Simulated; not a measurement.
**PaB (rocksalt): which electronic and magnetic state is lowest**

Which start takes PaB (rocksalt) lowest in energy? This structure was made by substitution into a known type, so it needn't be the compound's stable form.

Method: DFT PBE+U (U_eff = 3 eV on Pa 5f), scalar-relativistic, plane waves, PAW.

1 further run of the same task is left out (for a known fault of the program).

## (1) The starting structure

It takes space group Fm-3m (No. 225, cubic). The conventional cell has a = 5.272 Å, b = 5.272 Å, c = 5.272 Å, α = 90.00°, β = 90.00°, γ = 90.00°. Pa (site symmetry m-3m) has 6 B at 2.64 Å as nearest neighbours. B (site symmetry m-3m) has 6 Pa at 2.64 Å as nearest neighbours.

Coordinates:

```cif
data_structure
_symmetry_space_group_name_H-M 'P 1'
_symmetry_Int_Tables_number 1
_cell_length_a 3.7280
_cell_length_b 3.7280
_cell_length_c 3.7280
_cell_angle_alpha 60.000
_cell_angle_beta 60.000
_cell_angle_gamma 60.000
_cell_volume 36.64
loop_
_atom_site_label
_atom_site_type_symbol
_atom_site_fract_x
_atom_site_fract_y
_atom_site_fract_z
_atom_site_occupancy
Pa1 Pa 0.50000 0.50000 0.50000 1
B1 B 0.00000 0.00000 0.00000 1
```

This cell comes from an earlier session at PBE+U (U_eff = 3 eV on Pa 5f): 18.318 Å³/atom at -0.01 GPa, on a 10×10×10 mesh, metallic, no moment left.

## (2) Carried from the relaxation

The input, input.yaml:

```yaml
crystal:
  lattice:
    - [0.0, 2.6360817339, 2.6360817339]
    - [2.6360817339, 0.0, 2.6360817339]
    - [2.6360817339, 2.6360817339, 0.0]
  atoms:
    - { symbol: Pa, position: [0.5, 0.5, 0.5], spin: 0.05 }
    - { symbol: B, position: [0.0, 0.0, 0.0] }
basis:
  ecutwfc: 420
  ecutrho_ratio: 4
kpoints:
  mp_grid: { grid: [6, 6, 6] }
hamiltonian:
  xc: pbe
  hubbard: { sites: [{ species: Pa, l: f, u_eff: 3.0 }] }
scf:
  occupations: { method: gaussian, width: 0.05 }
  lower_state_search: "off"
output:
  forces: true
  stress: true
  eigenvalues: true
  populations: true
  hubbard: { sites: [{ species: Pa, l: f }] }
magnetization:
  spin_polarized: true
checkpoint:
  read: start.run
  write: ck
  compress: false
  write_wavefunctions: false
  write_every: 100000
```

The run starts from a saved state of the same cell, the folder start.run.

The log of the run, shortened:

```text
Warning: checkpoint.read: spin seed differs: saved ad4cc7cef4ad…, current 3af5e6871fa9…; the loaded state replaces the seed-built initial guess (but the starting_ns of a DFT+U solve that opens without the state's occupation matrices), so the run may converge into the producing seed's [...]
Warning: RAYON_NUM_THREADS=2 ignored (pool sized by the plan → 2); use --threads N
Pa: projections on atomic orbitals take those of the free atom [Xe 4f14 5d10] 5f2 6s2 6p6 6d1 7s2, of charge +0.00 (hamiltonian.pseudopotentials.projection_atoms); the dataset's partial waves leave at most 6.5e-5 of an orbital's norm unspanned inside its sphere
B: projections on atomic orbitals take those of the free atom [He] 2s2 2p1, of charge +0.00 (hamiltonian.pseudopotentials.projection_atoms); the dataset's partial waves leave at most 3.0e-9 of an orbital's norm unspanned inside its sphere
band count auto-derived: 18 (N_el = 16.0; filled up to band 8; 13 by the electrons, moments and atoms)
[...]
Pseudopotentials: kind: paw
Pseudopotential: Pa, paw, valence charge 13, recommended cutoff 420 eV (normal), Pa.paw
Pseudopotential: B, paw, valence charge 3, recommended cutoff 420 eV (normal), B.paw
Functional definition: PBE
[...]
Crystal: 2 atoms, lattice volume = 36.636 Å³
Basis set: ecut = 420 eV, 725 PW (Γ), exchange–correlation on 50×50×50 points (8 copies of the dense FFT grid, shifted against one another)
Bands: 18, of which v1, the nominal top of the filled ones, is band 8 counted from 1 (7 counted from 0)
Symmetry: 48 space group operations
Space group: Fm-3m (ITA 225), of the structure as read, at distance tolerance 3.3e-5 Å
Magnetic group: BNS 225.116 (UNI 1618), of the structure as read, at distance tolerance 3.3e-5 Å
[...]
WARN: the starting moments were not kept: the SCF closed with an absolute magnetisation of 1.9e-6 μB, where they sum to 0.05 μB in size (1 site). That is at most 0.1 of that sum. Measured as dr2_m measures the in/out step, that magnetisation stands 9.3e-13 eV from none, at or under the [...]
SCF converged after 5 iterations
Magnetization: 0.0000 μB (8.0000 up, 8.0000 down)
Absolute magnetization: 0.0000 μB (∫|ρ↑−ρ↓|, with the PAW one-centre terms)
Spin contamination: 0.0000 ħ² per cell (⟨S²⟩ above its minimum at these occupations)
Per-site moments (μB) at R_I (Å): [(1.045397348308936e-6, 1.08738371523375), (6.215476615396475e-7, 1.08738371523375)]
Free energy (F): -13802.143719 eV
[...]
E sigma→0 (E₀):  -13802.142173 eV
Entropy (-TS):   -0.003092 eV (-1.546 meV/atom)
Fermi energy:    15.014447 eV
[...]
--- Forces (eV/Å), atoms counted from 1 ---
  atom   1  Pa     0.00000000    -0.00000000     0.00000000
  atom   2  B     -0.00000000     0.00000000     0.00000000
[...]
--- Stress (GPa, compression-positive) ---
       -0.595212      -0.000000      -0.000000
       -0.000000      -0.595212       0.000000
       -0.000000      -0.000000      -0.595212
  P = ⅓ Tr σ = -0.5952 GPa (-5.952 kbar)
--- Band table (eV; the first three rows and the last of 32) ---
  k-point 0 ↑: bands = ["-27.6110", "-3.1597", "-3.1597", "-3.1597", "7.1638", "14.6530", "14.6530", "14.6530", "15.7803", "16.1516", "16.1516", "16.1516", "17.0941", "17.0941", "17.0941", "18.3045", "18.3045", "20.2656"]
[...]
Occupation matrices written to <dir>
--- Löwdin populations: 2 sites ---
  site symbol       q [e]    m [muB]
     0     Pa     12.7025     0.0000
     1      B      3.2666     0.0000
  spilling = 0.001928 (of n_electrons = 16.000000)
--- Occupation matrices: 1 shell (run DFT+U table (all-electron-ortho-atomic); ε = 5.61e-3) ---
  Pa0 f_5F: site group Oh (m-3m)
  Pa0 f_5F up     Tr n = 0.5112  λ = 0.040 0.048 0.048 0.048 0.110 0.110 0.110  [xyz 1.00 (A2u 1.00) A2u(1.00) | 3× z(x2-y2) 0.33 (T2u 1.00) T2u(1.00) | 3× z3 0.33 (T1u 1.00) T1u(1.00)]
  Pa0 f_5F dn     Tr n = 0.5112  λ = 0.040 0.048 0.048 0.048 0.110 0.110 0.110  [xyz 1.00 (A2u 1.00) A2u(1.00) | 3× z(x2-y2) 0.33 (T2u 1.00) T2u(1.00) | 3× z3 0.33 (T1u 1.00) T1u(1.00)]
  Tr n, λ and their labels are of the run-group-symmetrised matrices; stabiliser: 96 of 96 elements of G0×{1,Θ} (closed), max defect 9.3e-7 at τ = 1.2e-3
```

It took 3 s on 2 threads of an x86-64 CPU, shared host; peak memory 0.35 GiB.

Result: volume 18.318 Å³/atom, pressure -0.60 GPa, no gap, no moment left.

The shells' filling, with natural orbitals sorted by occupation:

| shell | channel | electrons | over 0.8 | 0.2 to 0.8 | under 0.2 |
| --- | --- | --- | --- | --- | --- |
| Pa 5f (atom 1) | up | 0.51 | 0 | 0 | 7 |
| Pa 5f (atom 1) | down | 0.51 | 0 | 0 | 7 |

## (3) From atoms, symmetry kept, no search for lower states

input.yaml: that of step 2 with these lines changed.

```diff
@@ -27,7 +27 @@
   spin_polarized: true
-checkpoint:
-  read: start.run
-  write: ck
-  compress: false
-  write_wavefunctions: false
-  write_every: 100000
```

The log of the run, shortened:

```text
Warning: RAYON_NUM_THREADS=2 ignored (pool sized by the plan → 2); use --threads N
Pa: projections on atomic orbitals take those of the free atom [Xe 4f14 5d10] 5f2 6s2 6p6 6d1 7s2, of charge +0.00 (hamiltonian.pseudopotentials.projection_atoms); the dataset's partial waves leave at most 6.5e-5 of an orbital's norm unspanned inside its sphere
B: projections on atomic orbitals take those of the free atom [He] 2s2 2p1, of charge +0.00 (hamiltonian.pseudopotentials.projection_atoms); the dataset's partial waves leave at most 3.0e-9 of an orbital's norm unspanned inside its sphere
band count auto-derived: 18, from the close of a first SCF at 13 (N_el = 16.0; filled up to band 8; 13 by the electrons, moments and atoms)
[...]
Pseudopotentials: kind: paw
Pseudopotential: Pa, paw, valence charge 13, recommended cutoff 420 eV (normal), Pa.paw
Pseudopotential: B, paw, valence charge 3, recommended cutoff 420 eV (normal), B.paw
Functional definition: PBE
[...]
Crystal: 2 atoms, lattice volume = 36.636 Å³
[...]
WARN: the starting moments were not kept: the SCF closed with an absolute magnetisation of 2.1e-6 μB, where they sum to 0.05 μB in size (1 site). That is at most 0.1 of that sum. Measured as dr2_m measures the in/out step, that magnetisation stands 9.9e-13 eV from none, at or under the [...]
  atom   2  B     -0.00000000     0.00000000     0.00000000
[...]
--- Stress (GPa, compression-positive) ---
       -0.595263      -0.000000       0.000000
       -0.000000      -0.595263      -0.000000
       -0.000000      -0.000000      -0.595263
  P = ⅓ Tr σ = -0.5953 GPa (-5.953 kbar)
--- Band table (eV; the first three rows and the last of 32) ---
[...]
Occupation matrices written to <dir>
--- Löwdin populations: 2 sites ---
  site symbol       q [e]    m [muB]
     0     Pa     12.7025    -0.0000
     1      B      3.2666     0.0000
  spilling = 0.001928 (of n_electrons = 16.000000)
--- Occupation matrices: 1 shell (run DFT+U table (all-electron-ortho-atomic); ε = 1.52e-4) ---
  Pa0 f_5F: site group Oh (m-3m)
  Pa0 f_5F up     Tr n = 0.5112  λ = 0.040 0.048 0.048 0.048 0.110 0.110 0.110  [xyz 1.00 (A2u 1.00) A2u(1.00) | 3× z(x2-y2) 0.33 (T2u 1.00) T2u(1.00) | 3× z3 0.33 (T1u 1.00) T1u(1.00)]
  Pa0 f_5F dn     Tr n = 0.5112  λ = 0.040 0.048 0.048 0.048 0.110 0.110 0.110  [xyz 1.00 (A2u 1.00) A2u(1.00) | 3× z(x2-y2) 0.33 (T2u 1.00) T2u(1.00) | 3× z3 0.33 (T1u 1.00) T1u(1.00)]
  Tr n, λ and their labels are of the run-group-symmetrised matrices; stabiliser: 96 of 96 elements of G0×{1,Θ} (closed), max defect 1.0e-6 at τ = 3.2e-5
```

Run time: 5 s. Hardware: 2 threads of an x86-64 CPU, shared host; peak memory 0.35 GiB.

Read off: volume 18.318 Å³/atom, pressure -0.60 GPa, a metal on this mesh, no moment left.

The shells' filling, with natural orbitals sorted by occupation:

| shell | channel | electrons | over 0.8 | 0.2 to 0.8 | under 0.2 |
| --- | --- | --- | --- | --- | --- |
| Pa 5f (atom 1) | up | 0.51 | 0 | 0 | 7 |
| Pa 5f (atom 1) | down | 0.51 | 0 | 0 | 7 |

## (4) From atoms, default search

input.yaml: that of step 3 with these lines changed.

```diff
@@ -18,3 +18,2 @@
   occupations: { method: gaussian, width: 0.05 }
-  lower_state_search: "off"
 output:
```

The log of the run, shortened:

```text
Warning: where an SCF of this run starts from atoms to list the orders of its open shells, Pa (site 0, from 0) starts with 1.24 μB on its 5f shell, in the place of the 0.05 μB that the deck gives it: an open f shell starts with all that it can hold by Hund's first rule. To start from [...]
Warning: RAYON_NUM_THREADS=2 ignored (pool sized by the plan → 2); use --threads N
Pa: projections on atomic orbitals take those of the free atom [Xe 4f14 5d10] 5f2 6s2 6p6 6d1 7s2, of charge +0.00 (hamiltonian.pseudopotentials.projection_atoms); the dataset's partial waves leave at most 6.5e-5 of an orbital's norm unspanned inside its sphere
B: projections on atomic orbitals take those of the free atom [He] 2s2 2p1, of charge +0.00 (hamiltonian.pseudopotentials.projection_atoms); the dataset's partial waves leave at most 3.0e-9 of an orbital's norm unspanned inside its sphere
band count auto-derived: 18 (N_el = 16.0; filled up to band 8; 13 by the electrons, moments and atoms)
[...]
Pseudopotentials: kind: paw
Pseudopotential: Pa, paw, valence charge 13, recommended cutoff 420 eV (normal), Pa.paw
Pseudopotential: B, paw, valence charge 3, recommended cutoff 420 eV (normal), B.paw
[...]
WARN: the starting moments were not kept: the SCF closed with an absolute magnetisation of 1.6e-5 μB, where they sum to 0.05 μB in size (1 site). That is at most 0.1 of that sum. Measured as dr2_m measures the in/out step, that magnetisation stands 4.2e-11 eV from none, at or under the [...]
--- Stress (GPa, compression-positive) ---
       -0.595264      -0.000000      -0.000000
       -0.000000      -0.595264       0.000000
        0.000000      -0.000000      -0.595264
  P = ⅓ Tr σ = -0.5953 GPa (-5.953 kbar)
--- Band table (eV; the first three rows and the last of 32) ---
  k-point 0 ↑: bands = ["-27.6110", "-3.1597", "-3.1597", "-3.1597", "7.1638", "14.6530", "14.6530", "14.6530", "15.7802", "16.1516", "16.1516", "16.1516", "17.0941", "17.0941", "17.0941", "18.3044", "18.3044", "20.2656"]
[...]
Occupation matrices written to <dir>
--- Löwdin populations: 2 sites ---
  site symbol       q [e]    m [muB]
     0     Pa     12.7025     0.0000
     1      B      3.2666    -0.0000
  spilling = 0.001928 (of n_electrons = 16.000000)
--- Occupation matrices: 1 shell (run DFT+U table (all-electron-ortho-atomic); ε = 3.71e-4) ---
  Pa0 f_5F: site group Oh (m-3m)
  Pa0 f_5F up     Tr n = 0.5112  λ = 0.040 0.048 0.048 0.048 0.110 0.110 0.110  [xyz 1.00 (A2u 1.00) A2u(1.00) | 3× z(x2-y2) 0.33 (T2u 1.00) T2u(1.00) | 3× z3 0.33 (T1u 1.00) T1u(1.00)]
  Pa0 f_5F dn     Tr n = 0.5112  λ = 0.040 0.048 0.048 0.048 0.110 0.110 0.110  [xyz 1.00 (A2u 1.00) A2u(1.00) | 3× z(x2-y2) 0.33 (T2u 1.00) T2u(1.00) | 3× z3 0.33 (T1u 1.00) T1u(1.00)]
  Tr n, λ and their labels are of the run-group-symmetrised matrices; stabiliser: 96 of 96 elements of G0×{1,Θ} (closed), max defect 5.6e-6 at τ = 7.9e-5
```

Run time: 4.6 s. Hardware: 2 threads of an x86-64 CPU, shared host; peak memory 0.4 GiB.

In short: volume 18.318 Å³/atom, pressure -0.60 GPa, a metal on this mesh, no moment left.

How the shells are filled (orbitals counted by the eigenvalues of the occupation matrices):

| shell | channel | electrons | over 0.8 | 0.2 to 0.8 | under 0.2 |
| --- | --- | --- | --- | --- | --- |
| Pa 5f (atom 1) | up | 0.51 | 0 | 0 | 7 |
| Pa 5f (atom 1) | down | 0.51 | 0 | 0 | 7 |

## (5) From atoms, wider search

input.yaml: that of step 4 with these lines changed.

```diff
@@ -18,2 +18,3 @@
   occupations: { method: gaussian, width: 0.05 }
+  lower_state_search: standard
 output:
```

The log of the run, shortened:

```text
Warning: where an SCF of this run starts from atoms to list the orders of its open shells, Pa (site 0, from 0) starts with 1.24 μB on its 5f shell, in the place of the 0.05 μB that the deck gives it: an open f shell starts with all that it can hold by Hund's first rule. To start from [...]
Warning: RAYON_NUM_THREADS=2 ignored (pool sized by the plan → 2); use --threads N
Pa: projections on atomic orbitals take those of the free atom [Xe 4f14 5d10] 5f2 6s2 6p6 6d1 7s2, of charge +0.00 (hamiltonian.pseudopotentials.projection_atoms); the dataset's partial waves leave at most 6.5e-5 of an orbital's norm unspanned inside its sphere
B: projections on atomic orbitals take those of the free atom [He] 2s2 2p1, of charge +0.00 (hamiltonian.pseudopotentials.projection_atoms); the dataset's partial waves leave at most 3.0e-9 of an orbital's norm unspanned inside its sphere
band count auto-derived: 18 (N_el = 16.0; filled up to band 8; 13 by the electrons, moments and atoms)
[...]
Pseudopotentials: kind: paw
Pseudopotential: Pa, paw, valence charge 13, recommended cutoff 420 eV (normal), Pa.paw
Pseudopotential: B, paw, valence charge 3, recommended cutoff 420 eV (normal), B.paw
[...]
WARN: the starting moments were not kept: the SCF closed with an absolute magnetisation of 1.6e-5 μB, where they sum to 0.05 μB in size (1 site). That is at most 0.1 of that sum. Measured as dr2_m measures the in/out step, that magnetisation stands 4.2e-11 eV from none, at or under the [...]
--- Stress (GPa, compression-positive) ---
       -0.595264      -0.000000      -0.000000
       -0.000000      -0.595264       0.000000
        0.000000      -0.000000      -0.595264
  P = ⅓ Tr σ = -0.5953 GPa (-5.953 kbar)
--- Band table (eV; the first three rows and the last of 32) ---
  k-point 0 ↑: bands = ["-27.6110", "-3.1597", "-3.1597", "-3.1597", "7.1638", "14.6530", "14.6530", "14.6530", "15.7802", "16.1516", "16.1516", "16.1516", "17.0941", "17.0941", "17.0941", "18.3044", "18.3044", "20.2656"]
[...]
Occupation matrices written to <dir>
--- Löwdin populations: 2 sites ---
  site symbol       q [e]    m [muB]
     0     Pa     12.7025     0.0000
     1      B      3.2666    -0.0000
  spilling = 0.001928 (of n_electrons = 16.000000)
--- Occupation matrices: 1 shell (run DFT+U table (all-electron-ortho-atomic); ε = 3.71e-4) ---
  Pa0 f_5F: site group Oh (m-3m)
  Pa0 f_5F up     Tr n = 0.5112  λ = 0.040 0.048 0.048 0.048 0.110 0.110 0.110  [xyz 1.00 (A2u 1.00) A2u(1.00) | 3× z(x2-y2) 0.33 (T2u 1.00) T2u(1.00) | 3× z3 0.33 (T1u 1.00) T1u(1.00)]
  Pa0 f_5F dn     Tr n = 0.5112  λ = 0.040 0.048 0.048 0.048 0.110 0.110 0.110  [xyz 1.00 (A2u 1.00) A2u(1.00) | 3× z(x2-y2) 0.33 (T2u 1.00) T2u(1.00) | 3× z3 0.33 (T1u 1.00) T1u(1.00)]
  Tr n, λ and their labels are of the run-group-symmetrised matrices; stabiliser: 96 of 96 elements of G0×{1,Θ} (closed), max defect 5.6e-6 at τ = 7.9e-5
```

Run time: 4.2 s. Hardware: 2 threads of an x86-64 CPU, shared host; peak memory 0.4 GiB.

Read off: volume 18.318 Å³/atom, pressure -0.60 GPa, a metal on this mesh, no moment left.

The shells' filling, with natural orbitals sorted by occupation:

| shell | channel | electrons | over 0.8 | 0.2 to 0.8 | under 0.2 |
| --- | --- | --- | --- | --- | --- |
| Pa 5f (atom 1) | up | 0.51 | 0 | 0 | 7 |
| Pa 5f (atom 1) | down | 0.51 | 0 | 0 | 7 |

## (6) The starts side by side

Energies have the smearing extrapolated to zero.

| start | above the lowest (meV/atom) | gap (eV) | pressure (GPa) | moments in spheres (μB) |
| --- | --- | --- | --- | --- |
| carried from the relaxation | 0.0 | metal | -0.60 | none |
| from atoms, symmetry kept, no search for lower states | 0.0 | metal | -0.60 | none |
| from atoms, default search | 0.0 | metal | -0.60 | none |
| from atoms, wider search | 0.0 | metal | -0.60 | none |

## (7) No spin polarisation

The input, input.yaml:

```yaml
crystal:
  lattice:
    - [0.0, 2.6360817339, 2.6360817339]
    - [2.6360817339, 0.0, 2.6360817339]
    - [2.6360817339, 2.6360817339, 0.0]
  atoms:
    - { symbol: Pa, position: [0.5, 0.5, 0.5] }
    - { symbol: B, position: [0.0, 0.0, 0.0] }
basis:
  ecutwfc: 420
  ecutrho_ratio: 4
kpoints:
  mp_grid: { grid: [10, 10, 10] }
hamiltonian:
  xc: pbe
  hubbard: { sites: [{ species: Pa, l: f, u_eff: 3.0 }] }
scf:
  occupations: { method: gaussian, width: 0.05 }
output:
  forces: true
  stress: true
  eigenvalues: true
  populations: true
  hubbard: { sites: [{ species: Pa, l: f }] }
```

The log of the run, shortened:

```text
Warning: RAYON_NUM_THREADS=2 ignored (pool sized by the plan → 2); use --threads N
Pa: projections on atomic orbitals take those of the free atom [Xe 4f14 5d10] 5f2 6s2 6p6 6d1 7s2, of charge +0.00 (hamiltonian.pseudopotentials.projection_atoms); the dataset's partial waves leave at most 6.5e-5 of an orbital's norm unspanned inside its sphere
B: projections on atomic orbitals take those of the free atom [He] 2s2 2p1, of charge +0.00 (hamiltonian.pseudopotentials.projection_atoms); the dataset's partial waves leave at most 3.0e-9 of an orbital's norm unspanned inside its sphere
band count auto-derived: 18, from the close of a first SCF at 12 (N_el = 16.0; filled up to band 8; 12 by the electrons, moments and atoms)
[...]
Pseudopotentials: kind: paw
Pseudopotential: Pa, paw, valence charge 13, recommended cutoff 420 eV (normal), Pa.paw
[...]
--- Forces (eV/Å), atoms counted from 1 ---
  atom   1  Pa     0.00000000    -0.00000000     0.00000000
  atom   2  B     -0.00000000     0.00000000    -0.00000000
[...]
--- Stress (GPa, compression-positive) ---
       -0.005235       0.000000       0.000000
        0.000000      -0.005235       0.000000
       -0.000000       0.000000      -0.005235
  P = ⅓ Tr σ = -0.0052 GPa (-0.052 kbar)
--- Band table (eV; the first three rows and the last of 47) ---
[...]
Occupation matrices written to <dir>
--- Löwdin populations: 2 sites ---
  site symbol       q [e]
     0     Pa     12.6959
     1      B      3.2730
  spilling = 0.001946 (of n_electrons = 16.000000)
--- Occupation matrices: 1 shell (run DFT+U table (all-electron-ortho-atomic); ε = 2.81e-4) ---
  Pa0 f_5F: site group Oh (m-3m)
  Pa0 f_5F -      Tr n = 0.5092  λ = 0.036 0.048 0.048 0.048 0.110 0.110 0.110  [xyz 1.00 (A2u 1.00) A2u(1.00) | 3× z(x2-y2) 0.33 (T2u 1.00) T2u(1.00) | 3× z3 0.33 (T1u 1.00) T1u(1.00)]
  Tr n, λ and their labels are of the run-group-symmetrised matrices; stabiliser: 96 of 96 elements of G0×{1,Θ} (closed), max defect 4.8e-16 at τ = 6.0e-5
```

Run time: 5.1 s. Hardware: 2 threads of an x86-64 CPU, shared host; peak memory 0.38 GiB.

This gives: volume 18.318 Å³/atom, pressure -0.01 GPa, metallic.

(Continued in part 2 of 2.)
